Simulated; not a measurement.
**LuC (zincblende): the equilibrium volume**

At what volume is LuC (zincblende) free of pressure? This structure was made by substitution into a known type, so it needn't be the compound's stable form.

Program: an electronic-structure code. Level of theory: DFT PBE, scalar-relativistic, plane waves, PAW. These are calculated values, not measurements.

### Step 1. Starting point

It takes space group F-43m (No. 216, cubic). The conventional cell has a = 5.342 Å, b = 5.342 Å, c = 5.342 Å, α = 90.00°, β = 90.00°, γ = 90.00°. Lu (site symmetry -43m) is surrounded by 4 C at 2.31 Å. C (site symmetry -43m) has 4 Lu at 2.31 Å in its first shell of neighbours.

Structure file:

```
CELL_PARAMETERS angstrom
0.00000 2.67121 2.67121
2.67121 0.00000 2.67121
2.67121 2.67121 0.00000
ATOMIC_POSITIONS crystal
Lu 0.00000 0.00000 0.00000
C 0.25000 0.25000 0.25000
```

### Step 2. At the starting volume

Contents of input.yaml:

```yaml
crystal:
  lattice:
    - [0.0, 2.6712149435, 2.6712149435]
    - [2.6712149435, 0.0, 2.6712149435]
    - [2.6712149435, 2.6712149435, 0.0]
  atoms:
    - { symbol: Lu, position: [0.0, 0.0, 0.0] }
    - { symbol: C, position: [0.25, 0.25, 0.25] }
basis:
  ecutwfc: 420
  ecutrho_ratio: 4
kpoints:
  mp_grid: { grid: [12, 12, 12] }
hamiltonian:
  xc: pbe
scf:
  occupations: { method: gaussian, width: 0.05 }
output:
  forces: true
  stress: true
  eigenvalues: true
```

Launch:

```console
$ dft run input.yaml --threads 2 --pin off --max-ram 2662MiB --backend cpu --events-out ev --progress --plain --runs-dir out
```

The program printed, cut to the lines that bear on the results:

```text
Warning: RAYON_NUM_THREADS=2 ignored (pool sized by the plan → 2); use --threads N
[...]
Pseudopotentials: kind: paw
Pseudopotential: Lu, paw, valence charge 25, recommended cutoff 420 eV (normal), Lu.paw
Pseudopotential: C, paw, valence charge 4, recommended cutoff 420 eV (normal), C.paw
Functional definition: PBE
[...]
Crystal: 2 atoms, lattice volume = 38.120 Å³
Basis set: ecut = 420 eV, 725 PW (Γ), exchange–correlation on 54×54×54 points (8 copies of the dense FFT grid, shifted against one another)
Bands: 19, of which v1, the nominal top of the filled ones, is band 15 counted from 1 (14 counted from 0)
Symmetry: 24 space group operations
Space group: F-43m (ITA 216), of the structure as read, at distance tolerance 3.4e-5 Å
k-points: 72 of 1728 (time reversal used)
[...]
SCF iter   1: F=—  HF=-14982.501158 eV  |F-HF|=—  |Δ(HF+E_count)|=         —  Δρ=5.81e-3  dr2=1.72e-2  ethr=1.77e-3  ⟨swp⟩=5.1  Hψ=7854  notcnv=0
[...]
SCF iter   8: F=-14982.495597 eV  HF=-14982.495597 eV  |F-HF|=1.72e-8  |Δ(HF+E_count)|=   7.91e-8  Δρ=1.06e-5  dr2=2.37e-8  ethr=3.45e-10  ⟨swp⟩=8.9  Hψ=8767  notcnv=0
[...]
SCF converged after 8 iterations
Free energy (F): -14982.495597 eV
[...]
E sigma→0 (E₀):  -14982.493904 eV
Entropy (-TS):   -0.003385 eV (-1.693 meV/atom)
Fermi energy:    10.427607 eV
[...]
--- Forces (eV/Å), atoms counted from 1 ---
  atom   1  Lu     0.00000000    -0.00000000     0.00000000
  atom   2  C     -0.00000000     0.00000000     0.00000000
[...]
--- Stress (GPa, compression-positive) ---
       -2.793110       0.000000      -0.000000
        0.000000      -2.793110      -0.000000
       -0.000000      -0.000000      -2.793110
  P = ⅓ Tr σ = -2.7931 GPa (-27.931 kbar)
--- Band table (eV; the first three rows and the last of 72) ---
  k-point 0: bands = ["-43.9007", "-14.5371", "-14.5371", "-14.5371", "0.9292", "7.1767", "7.1767", "7.1767", "7.2147", "7.2836", "7.2836", "7.2836", "9.5461", "9.5461", "9.5461", "13.7658", "15.8044", "15.8044", "19.8368"]
[...]
```

It took 2.7 s on 2 threads of Arm Neoverse V2, shared host; peak memory 0.35 GiB.

Read off: volume 19.060 Å³/atom, pressure -2.79 GPa, metallic.

### Step 3. Next volume: 18.705 Å³/atom

input.yaml, as its differences from that of step 2:

```diff
@@ -2,5 +2,5 @@
   lattice:
-    - [0.0, 2.6712149435, 2.6712149435]
-    - [2.6712149435, 0.0, 2.6712149435]
-    - [2.6712149435, 2.6712149435, 0.0]
+    - [0.0, 2.6545309618, 2.6545309618]
+    - [2.6545309618, 0.0, 2.6545309618]
+    - [2.6545309618, 2.6545309618, 0.0]
   atoms:
```

Launch:

```console
$ dft run input.yaml --threads 2 --pin off --max-ram 2662MiB --backend cpu --events-out ev --progress --plain --runs-dir out
```

The program printed, cut to the lines that bear on the results:

```text
Warning: RAYON_NUM_THREADS=2 ignored (pool sized by the plan → 2); use --threads N
[...]
[... 4 set-up lines as earlier in the session ...]
[...]
Crystal: 2 atoms, lattice volume = 37.410 Å³
Basis set: ecut = 420 eV, 725 PW (Γ), exchange–correlation on 54×54×54 points (8 copies of the dense FFT grid, shifted against one another)
Bands: 19, of which v1, the nominal top of the filled ones, is band 15 counted from 1 (14 counted from 0)
[... 1 set-up line as earlier in the session ...]
Space group: F-43m (ITA 216), of the structure as read, at distance tolerance 3.3e-5 Å
k-points: 72 of 1728 (time reversal used)
[...]
SCF iter   1: F=—  HF=-14982.509853 eV  |F-HF|=—  |Δ(HF+E_count)|=         —  Δρ=5.90e-3  dr2=1.73e-2  ethr=1.77e-3  ⟨swp⟩=5.1  Hψ=7822  notcnv=0
[...]
SCF iter   8: F=-14982.504614 eV  HF=-14982.504614 eV  |F-HF|=2.05e-8  |Δ(HF+E_count)|=   1.09e-7  Δρ=9.92e-6  dr2=2.23e-8  ethr=3.45e-10  ⟨swp⟩=8.9  Hψ=8755  notcnv=0
[...]
SCF converged after 8 iterations
Free energy (F): -14982.504614 eV
[...]
E sigma→0 (E₀):  -14982.502940 eV
Entropy (-TS):   -0.003347 eV (-1.674 meV/atom)
Fermi energy:    10.682705 eV
[...]
--- Forces (eV/Å), atoms counted from 1 ---
  atom   1  Lu     0.00000000     0.00000000    -0.00000000
  atom   2  C     -0.00000000     0.00000000    -0.00000000
[...]
--- Stress (GPa, compression-positive) ---
       -1.261882       0.000000      -0.000000
        0.000000      -1.261882       0.000000
       -0.000000       0.000000      -1.261882
  P = ⅓ Tr σ = -1.2619 GPa (-12.619 kbar)
--- Band table (eV; the first three rows and the last of 72) ---
  k-point 0: bands = ["-43.5889", "-14.2259", "-14.2259", "-14.2259", "1.1271", "7.4719", "7.4719", "7.4719", "7.5120", "7.5871", "7.5871", "7.5871", "9.7689", "9.7689", "9.7689", "14.1113", "16.1140", "16.1140", "20.2157"]
[...]
```

Wall time 2.7 s (2 threads of Arm Neoverse V2, shared host); peak memory 0.35 GiB.

In short: volume 18.705 Å³/atom, pressure -1.26 GPa, a metal on this mesh.

### Step 4. Volume 18.438 Å³/atom

input.yaml, as its differences from that of step 3:

```diff
@@ -2,5 +2,5 @@
   lattice:
-    - [0.0, 2.6545309618, 2.6545309618]
-    - [2.6545309618, 0.0, 2.6545309618]
-    - [2.6545309618, 2.6545309618, 0.0]
+    - [0.0, 2.6418394244, 2.6418394244]
+    - [2.6418394244, 0.0, 2.6418394244]
+    - [2.6418394244, 2.6418394244, 0.0]
   atoms:
```

Launch:

```console
$ dft run input.yaml --threads 2 --pin off --max-ram 2662MiB --backend cpu --events-out ev --progress --plain --runs-dir out
```

The program printed, cut to the lines that bear on the results:

```text
Warning: RAYON_NUM_THREADS=2 ignored (pool sized by the plan → 2); use --threads N
[...]
[... 4 set-up lines as earlier in the session ...]
[...]
Crystal: 2 atoms, lattice volume = 36.876 Å³
Basis set: ecut = 420 eV, 725 PW (Γ), exchange–correlation on 50×50×50 points (8 copies of the dense FFT grid, shifted against one another)
Bands: 19, of which v1, the nominal top of the filled ones, is band 15 counted from 1 (14 counted from 0)
[... 2 set-up lines as earlier in the session ...]
k-points: 72 of 1728 (time reversal used)
[...]
SCF iter   1: F=—  HF=-14982.511453 eV  |F-HF|=—  |Δ(HF+E_count)|=         —  Δρ=5.94e-3  dr2=1.73e-2  ethr=1.77e-3  ⟨swp⟩=5.0  Hψ=7816  notcnv=0
[...]
SCF iter   8: F=-14982.506781 eV  HF=-14982.506781 eV  |F-HF|=7.15e-9  |Δ(HF+E_count)|=   9.53e-8  Δρ=8.08e-6  dr2=1.64e-8  ethr=3.45e-10  ⟨swp⟩=8.7  Hψ=8656  notcnv=0
[...]
SCF converged after 8 iterations
Free energy (F): -14982.506781 eV
[...]
E sigma→0 (E₀):  -14982.505122 eV
Entropy (-TS):   -0.003317 eV (-1.658 meV/atom)
Fermi energy:    10.881561 eV
[...]
--- Forces (eV/Å), atoms counted from 1 ---
  atom   1  Lu     0.00000000    -0.00000000    -0.00000000
  atom   2  C     -0.00000000     0.00000000     0.00000000
[...]
--- Stress (GPa, compression-positive) ---
       -0.018321       0.000000      -0.000000
       -0.000000      -0.018321      -0.000000
       -0.000000       0.000000      -0.018321
  P = ⅓ Tr σ = -0.0183 GPa (-0.183 kbar)
--- Band table (eV; the first three rows and the last of 72) ---
  k-point 0: bands = ["-43.3484", "-13.9855", "-13.9855", "-13.9855", "1.2814", "7.6992", "7.6992", "7.6992", "7.7411", "7.8212", "7.8212", "7.8212", "9.9421", "9.9421", "9.9421", "14.3794", "16.3536", "16.3536", "20.5087"]
[...]
```

Wall time 2.6 s (2 threads of Arm Neoverse V2, shared host); peak memory 0.35 GiB.

In short: volume 18.438 Å³/atom, pressure -0.02 GPa, metallic.

### Step 5. Pressure against volume so far

| step | level | mesh | relaxed | volume (Å³/atom) | pressure (GPa) |
| --- | --- | --- | --- | --- | --- |
| 2 | PBE | 12×12×12 | nothing | 19.060 | -2.79 |
| 3 | PBE | 12×12×12 | nothing | 18.705 | -1.26 |
| 4 | PBE | 12×12×12 | nothing | 18.438 | -0.02 |

The cell before and after:

| cell as typed | before | after | change |
| --- | --- | --- | --- |
| a (Å) | 3.778 | 3.736 | -1.1 % |
| b (Å) | 3.778 | 3.736 | -1.1 % |
| c (Å) | 3.778 | 3.736 | -1.1 % |
| volume (Å³/atom) | 19.060 | 18.438 | -3.3 % |
| shortest distance (Å) | 2.313 | 2.288 | -1.1 % |
| space group | F-43m | F-43m | same |

### Step 6. Results

| quantity | value |
| --- | --- |
| volume | 18.438 Å³/atom |
| pressure | -0.02 GPa |
| conventional cell | a = 5.284 Å, b = 5.284 Å, c = 5.284 Å, α = 90.00°, β = 90.00°, γ = 90.00° |
| gap on the mesh | none (metal) |

In words: Over the 3 runs shown the cell moved from 19.06 to 18.44 Å³/atom, a change of -3.3 %, where the pressure is zero within 0.02 GPa. Spin–orbit coupling is left out, though the cell holds Lu; it splits the 4f levels.
